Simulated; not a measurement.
# Sr2C: from a guess to a relaxed structure, part 4 of 4

Aim: relax a trial structure of Sr2C and see where it ends.

unnamed code; DFT PBE, scalar-relativistic, plane waves, PAW.

**8. Variant: pseudopotentials.kind paw, pseudopotentials.source jth, accuracy low**

input.yaml

```yaml
crystal:
  lattice:
    - [4.3559374118, 0.0, 0.0]
    - [-2.1779687059, 3.7723524559, 0.0]
    - [0.0, 0.0, 7.6731899092]
  atoms:
    - { symbol: Sr, position: [0.6666666667, 0.3333333333, 0.5] }
    - { symbol: Sr, position: [0.6666666667, 0.3333333333, 0.0] }
    - { symbol: C, position: [0.0, 0.0, 0.5], spin: 1.26 }
basis:
  ecutwfc: 420
kpoints:
  mp_grid: { grid: [12, 12, 6] }
hamiltonian:
  xc: pbe
  pseudopotentials: { kind: paw, source: jth }
scf:
  occupations: { method: gaussian, width: 0.1 }
output:
  forces: true
  eigenvalues: true
  stress: true
magnetization:
  spin_polarized: true
accuracy: low
```

On the command line:

```
dft run input.yaml --threads 1 --pin off --max-ram 2560MiB --backend cpu --events-out ev --progress --plain --runs-dir out
```

What it wrote:

```text
Warning: basis.ecutwfc = 420 eV is below the records' recommended 780 eV, and the density's cutoff is lower with it unless basis.ecutrho_ratio is high enough to keep the records' density cutoff: compare with a run at a higher cutoff
Warning: <dir> the checks of this Sr dataset prove no rule for summing its radial tables, as where they were carried onto another mesh than they were made on, and Gregory's rule is taken, under which a leading mesh point left out moves its sums only by what lay on the interval it spanned. That does not make them correct, and they differ from Quantum ESPRESSO's on this file; a re-export a fraction of a mesh step off can move them. hamiltonian.pseudopotentials.radial_quadrature: simpson_from_first_knot sums it by `pw.x`'s rule; on a PAW file no value gives `pw.x`'s numbers. What more to know: hamiltonian.pseudopotentials.radial_quadrature, in the input reference
Warning: <dir> the checks of this C dataset prove no rule for summing its radial tables, as where they were carried onto another mesh than they were made on, and Gregory's rule is taken, under which a leading mesh point left out moves its sums only by what lay on the interval it spanned. That does not make them correct, and they differ from Quantum ESPRESSO's on this file; a re-export a fraction of a mesh step off can move them. hamiltonian.pseudopotentials.radial_quadrature: simpson_from_first_knot sums it by `pw.x`'s rule; on a PAW file no value gives `pw.x`'s numbers. What more to know: hamiltonian.pseudopotentials.radial_quadrature, in the input reference
Warning: RAYON_NUM_THREADS=1 ignored (pool sized by the plan → 1); use --threads N
Engine: dft, aarch64-unknown-linux-gnu
Pseudopotentials: kind: paw
Pseudopotential: Sr, paw, valence charge 10, recommended cutoff 690 eV (normal), Sr.paw
Pseudopotential: C, paw, valence charge 4, recommended cutoff 780 eV (normal), C.paw
Functional definition: PBE
  parameter kappa = 0.804
  parameter beta = 0.06672455060314922
  exchange = pbe_x(kappa = kappa, mu = beta*pi^2/3)
  correlation = pbe_c(beta = beta)
Crystal: 3 atoms, lattice volume = 126.087 Å³
Basis set: ecut = 420 eV, 2467 PW (Γ), exchange–correlation on 90×90×150 points (8 copies of the dense FFT grid, shifted against one another)
Bands: 17, of which v1, the nominal top of the filled ones, is band 12 counted from 1 (11 counted from 0)
Symmetry: 12 space group operations
Space group: P-6m2 (ITA 187), of the structure as read, at distance tolerance 5.0e-5 Å
Magnetic group: BNS 187.209 (UNI 1439), of the structure as read, at distance tolerance 5.0e-5 Å
k-points: 76 of 864 (time reversal used)
Non-local potential: Sr, projectors of the file, l = 0: 2, l = 1: 2, l = 2: 2
Non-local potential: C, projectors of the file, l = 0: 2, l = 1: 2
PAW form: soft (Blöchl's): semilocal exchange-correlation on the pseudo side does not see the compensation charge
PAW one-centre angular grid: Sr, 590 points (default); XC on 64 Gauss nodes
PAW one-centre angular grid: C, 110 points (default); XC on 81 of its mesh's 739 points in the sphere
Initial density: superposition of atomic densities (chi_scale 0.1, normalization cell, long waves kept (reshape's long-wave potential 0.28 eV rms))
Starting moments: Σ|m| = 1.26 μB on 1 of 3 sites
Initial wavefunctions: pseudopotential atomic-orbital guess
Functional: x = pbe(κ = 0.804, μ = 0.2195149727645171), c = pbe(β = 0.06672455060314922)
SCF iter   1: F=—  HF=-7327.984773 eV  |F-HF|=—  |Δ(HF+E_count)|=         —  Δρ=1.24e-2 (↑1.24e-2 ↓1.06e-2)  dr2=2.12e0  dr2_m=1.66e-2  M=1.150 μB ∫|m|=1.254 μB  β_m=0.30  ethr=3.10e-3  ⟨swp⟩=7.6  Hψ=17174  notcnv=0
Mixer restart at iter 1: flushing history
preconditioner: auto → Kerker (q_TF=auto, 2.069 Å⁻¹)  [metal: Δε(μ)=0.005 eV  Ē_g=3.650 eV  σ=0.100 eV  W_gap=0.03  n_scr=22 (ndim 8)  ℏωp=8.7 eV  f_vac=0.000  D(μ)=2.41/eV (n_scr^D=22)]
spin=Collinear: Kerker preconditioning applied to the charge; magnetization (m = ρ↑ − ρ↓) channel mixes plain (no charge-response kernel on spin).
SCF iter   2: F=—  HF=-7328.478031 eV  |F-HF|=—  |Δ(HF+E_count)|=   4.93e-1  Δρ=9.14e-3 (↑9.14e-3 ↓6.46e-3)  dr2=1.14e0  dr2_m=9.33e-3  M=1.232 μB ∫|m|=1.347 μB  β_m=0.60  ethr=3.10e-3  ⟨swp⟩=1.6  Hψ=3925  notcnv=0  defer=2
SCF iter   3: F=—  HF=-7328.599264 eV  |F-HF|=—  |Δ(HF+E_count)|=   1.21e-1  Δρ=4.78e-3 (↑3.22e-3 ↓4.78e-3)  dr2=6.62e-2  dr2_m=9.18e-3  M=1.548 μB ∫|m|=1.714 μB  β_m=0.80  ethr=3.10e-3  ⟨swp⟩=2.4  Hψ=3801  notcnv=0  defer=58
SCF iter   4: F=—  HF=-7328.620105 eV  |F-HF|=—  |Δ(HF+E_count)|=   2.08e-2  Δρ=2.10e-3 (↑2.10e-3 ↓1.57e-3)  dr2=1.34e-2  dr2_m=2.81e-3  M=1.639 μB ∫|m|=1.861 μB  β_m=0.90  ethr=2.76e-4  ⟨swp⟩=2.0  Hψ=4934  notcnv=0  defer=60
SCF iter   5: F=—  HF=-7328.623294 eV  |F-HF|=—  |Δ(HF+E_count)|=   3.19e-3  Δρ=6.80e-4 (↑6.80e-4 ↓5.19e-4)  dr2=1.10e-2  dr2_m=4.59e-5  M=1.699 μB ∫|m|=1.985 μB  β_m=0.89  ethr=5.58e-5  ⟨swp⟩=2.2  Hψ=4164  notcnv=0  defer=66
SCF iter   6: F=—  HF=-7328.622839 eV  |F-HF|=—  |Δ(HF+E_count)|=   4.55e-4  Δρ=2.55e-4 (↑2.09e-4 ↓2.55e-4)  dr2=2.71e-4  dr2_m=4.36e-5  M=1.679 μB ∫|m|=1.967 μB  β_m=0.95  ethr=4.59e-5  ⟨swp⟩=1.1  Hψ=2628  notcnv=0  defer=66
SCF iter   7: F=—  HF=-7328.622895 eV  |F-HF|=—  |Δ(HF+E_count)|=   5.57e-5  Δρ=1.27e-4 (↑1.27e-4 ↓5.03e-5)  dr2=1.46e-4  dr2_m=2.95e-6  M=1.683 μB ∫|m|=1.972 μB  β_m=0.97  ethr=1.13e-6  ⟨swp⟩=2.1  Hψ=3394  notcnv=0  defer=66
SCF iter   8: F=—  HF=-7328.622906 eV  |F-HF|=—  |Δ(HF+E_count)|=   1.14e-5  Δρ=2.45e-5 (↑1.58e-5 ↓2.45e-5)  dr2=1.77e-6  dr2_m=3.61e-7  M=1.682 μB ∫|m|=1.969 μB  β_m=0.99  ethr=6.10e-7  ⟨swp⟩=1.7  Hψ=2833  notcnv=0  defer=66
SCF iter   9: F=—  HF=-7328.622884 eV  |F-HF|=—  |Δ(HF+E_count)|=   2.24e-5  Δρ=9.02e-6 (↑9.02e-6 ↓6.85e-6)  dr2=1.86e-7  dr2_m=5.15e-8  M=1.683 μB ∫|m|=1.969 μB  β_m=0.99  ethr=7.39e-9  ⟨swp⟩=2.0  Hψ=3433  notcnv=0  defer=67
SCF iter  10: F=—  HF=-7328.622884 eV  |F-HF|=—  |Δ(HF+E_count)|=   3.18e-7  Δρ=3.37e-6 (↑3.37e-6 ↓2.28e-6)  dr2=3.07e-8  dr2_m=5.09e-9  M=1.683 μB ∫|m|=1.969 μB  β_m=1.00  ethr=7.77e-10  ⟨swp⟩=2.6  Hψ=4268  notcnv=0  defer=67
SCF iter  11: F=-7328.622884 eV  HF=-7328.622884 eV  |F-HF|=2.25e-9  |Δ(HF+E_count)|=   2.87e-8  Δρ=1.05e-6 (↑1.05e-6 ↓8.48e-7)  dr2=3.04e-9  dr2_m=6.59e-10  M=1.683 μB ∫|m|=1.969 μB  ethr=1.28e-10  ⟨swp⟩=4.8  Hψ=10188  notcnv=0
SCF 1 converged in 11 iterations: F = -7328.622884 eV  dr2 = 3.04e-9
SCF converged after 11 iterations
Magnetization: 1.6834 μB (12.8417 up, 11.1583 down)
Absolute magnetization: 1.9685 μB (∫|ρ↑−ρ↓|, with the PAW one-centre terms)
Spin contamination: 0.1161 ħ² per cell (⟨S²⟩ above its minimum at these occupations)
Per-site moments (μB) at R_I (Å): [(0.08753212741370318, 1.0373969253744029), (0.05254506837785849, 1.5825954187725), (1.1489911670634325, 1.0373969253744029)]
Free energy (F): -7328.622884 eV
Harris-Foulkes:  -7328.622884 eV  (|F-HF|=2.25e-9)
Internal energy: -7328.612658 eV  (E = F + TS)
E sigma→0 (E₀):  -7328.617771 eV
Entropy (-TS):   -0.010226 eV (-3.409 meV/atom)
Fermi energy:    4.085152 eV
--- Per-component energies (eV) ---
  E_band       = -282.095640
  E_kinetic    = 589.967115
  E_local      = -1570.962758  (includes V_loc(G=0)·N_el)
  E_nonlocal   = 189.724470
  E_hartree    = 486.523329
  E_xc         = -428.304037
  E_vxc        = -426.492271  (∫ρ·V_xc dr)
  E_paw        = -5441.974946  (= ΣΔE_a)
  E_vpaw       = -37.378827  (= ΣTr[D̂ρ^β])
  E_aug_tail   = -0.000128  (compensation charges beyond the density's cutoff)
  E_ewald      = -1153.585703
  E_smearing   = -0.010226  (= −TS)
  E_closure    = 0.000000  (closes the sum)
  Σ components = -7328.622884   (vs F -7328.622884, Δ=0.00e0)
--- Forces (eV/Å), atoms counted from 1 ---
  atom   1  Sr    -0.00000000     0.00000000     0.00000000
  atom   2  Sr    -0.00000000     0.00000000     0.00000000
  atom   3  C      0.00000000     0.00000000     0.00000000
  max |Σ_I F_I| component: 1.67e-16 eV/Å
--- Stress (GPa, compression-positive) ---
       -0.014511      -0.000000       0.000000
       -0.000000      -0.014511       0.000000
        0.000000       0.000000       0.010846
  P = ⅓ Tr σ = -0.0061 GPa (-0.061 kbar)
--- Band table (eV; the first three rows and the last of 152) ---
  k-point 0 ↑: bands = ["-33.1266", "-30.4887", "-15.1463", "-14.9960", "-14.9960", "-12.7568", "-12.4667", "-12.4667", "-5.1279", "1.5629", "2.6691", "2.6691", "2.9900", "4.7960", "6.2899", "6.2899", "6.6381"]
  k-point 1 ↑: bands = ["-33.1266", "-30.4887", "-15.1447", "-14.9960", "-14.9960", "-12.7598", "-12.4667", "-12.4667", "-5.1269", "1.5179", "2.6696", "2.6696", "3.1388", "4.7566", "6.2856", "6.2856", "6.5018"]
  k-point 2 ↑: bands = ["-33.1266", "-30.4887", "-15.1414", "-14.9961", "-14.9961", "-12.7656", "-12.4668", "-12.4668", "-5.1249", "1.4410", "2.6706", "2.6706", "3.4943", "4.5848", "6.2770", "6.2770", "6.2938"]
  k-point 75 ↓: bands = ["-33.1051", "-30.3930", "-15.1405", "-15.0392", "-15.0387", "-12.7052", "-12.5482", "-12.4560", "-2.6217", "3.6347", "4.2636", "4.5116", "4.6828", "5.4873", "5.6275", "5.7057", "6.2044"]
```

It took 43 s on 1 thread of Arm Neoverse V1, shared host; peak memory 0.69 GiB.

| run | ending | energy change | pressure (GPa) | gap (eV) | abs. moment (μB) | force (eV/Å) | cycles | time |
| --- | --- | --- | --- | --- | --- | --- | --- | --- |
| step 7 | converged | - | 0.0 | 0.00 | 1.97 | 0.00 | - | 2.2 min |
| variant | converged | not comparable | 0.0 | 0.00 | 1.97 | 0.00 | 11 | 43 s |

A change of potentials puts the total energy on another scale; pressure, gap, moments and forces, where computed, barely move. The cutoff is far under what these potentials recommend, so these values carry a basis error that can be large.

**9. Outcome**

This closing draws on all 4 parts. Changes of volume or cell count from the first structure of part 1.

| quantity | value |
| --- | --- |
| symmetry at the end (tolerance 0.05 Å) | space group P-6m2 (No. 187) |
| conventional cell | a = 4.356 Å, b = 4.356 Å, c = 7.673 Å, α = 90.00°, β = 90.00°, γ = 120.00° |
| volume | 42.03 Å³/atom |
| energy over the elements | +1.33 eV/atom |
| gap on the mesh | none (metal) |
| total moment | 1.68 μB/cell |

The space group P-6m2 (No. 187) is kept, and the volume per atom grows by 79.5 % from the first guess. The formation energy is positive, so the separate elements lie lower. No finished test with a distortion of lower symmetry is shown, so the end may be a saddle point. Other magnetic orders were not searched.
